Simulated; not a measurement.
This script for vertical energies of changing the electron count of C3H7AsO, SMILES CC([AsH2])C=O with the DFT code, driven from Python holds a mistake.

The script reads `c3h7aso.xyz`:
```text
12

C    -1.02910    0.68350   -0.49600
C     0.09340   -0.19240   -0.17830
As   -0.08300   -0.83830    1.66940
C     1.47990    0.53140   -0.37170
O     1.68300    1.50400    0.27370
H    -0.99820    1.10570   -1.55680
H    -1.06920    1.60500    0.18150
H    -1.99350    0.18820   -0.40750
H     0.06900   -1.05150   -0.81450
H     1.02780   -1.94910    1.47090
H    -1.24100   -1.80000    1.34420
H     2.13790    0.15840   -1.08080
```

`c3h7aso.py`:
```python
# -*- coding: utf-8 -*-
import logging
import sys

import dft as az

logging.basicConfig(stream=sys.stdout, format='[%(levelname)s] %(message)s')
logger = logging.getLogger('calc')
logger.setLevel(logging.INFO)


def single_point(molecule, charge=0, unpaired=0):
    calc = molecule.calculation().basis(gaussian='def2-SVPD').functional('pbe0')
    if charge:
        calc = calc.charge(charge)
    if unpaired:
        calc = calc.spin('collinear', total=unpaired)
    return calc.report['free_energy_ev']

system = az.Crystal.molecule_from_extxyz('c3h7aso.xyz')

parent = single_point(system, 0, 0)
cation = single_point(system, 1, 1)
logger.info(f'E(N)   = {parent:.5f} eV')
logger.info(f'E(N-1) = {cation:.5f} eV  (1 unpaired)')
logger.info(f'vertical ionisation energy {cation - parent:.3f} eV')
anion = single_point(system, -1, 1)
logger.info(f'E(N+1) = {anion:.5f} eV  (1 unpaired)')
logger.info(f'vertical electron affinity {parent - anion:.3f} eV' + ('' if anion < parent else ' (unbound in this basis)'))
logger.info(f'fundamental gap IP - EA = {cation + anion - 2 * parent:.3f} eV')
```

```console
$ python c3h7aso.py
Traceback (most recent call last):
  File "c3h7aso.py", line 22, in <module>
    parent = single_point(system, 0, 0)
  File "c3h7aso.py", line 18, in single_point
    return calc.report['free_energy_ev']
           ^^^^^^^^^^^
AttributeError: 'Calculation' object has no attribute 'report'
$ echo $?
1
```

Why does it end like this?

The fault: the calculation is never run. Mended:

```diff
--- before
+++ after
@@ -17,3 +17,3 @@
         calc = calc.spin('collinear', total=unpaired)
-    return calc.report['free_energy_ev']
+    return calc.run(threads=1).report['free_energy_ev']
```

The mended script runs so:

Running `python c3h7aso.py` prints:
```text
[INFO] E(N)   = -66087.99790 eV
[INFO] E(N-1) = -66078.62085 eV  (1 unpaired)
[INFO] vertical ionisation energy 9.377 eV
[INFO] E(N+1) = -66087.28459 eV  (1 unpaired)
[INFO] vertical electron affinity -0.713 eV (unbound in this basis)
[INFO] fundamental gap IP - EA = 10.090 eV
```

What to keep in mind:
- Total energies depend on the basis set; only differences at equal settings carry meaning.
- The geometry is a force-field or estimated start, not a minimum of this method, and the basis set is short of its limit. All parts are taken at fixed geometry, without zero-point energy. At an unrelaxed start these energies can be a whole eV from those at the minimum, and a small affinity can change sign.
- A negative electron affinity means that the anion is unbound here; its size hangs on the basis and tends to about zero as the basis grows, and so does its part in any gap built on it.
- Finished in 62 s on 1 thread of Arm Neoverse V2, with other jobs on the host, peak memory 0.72 GiB.
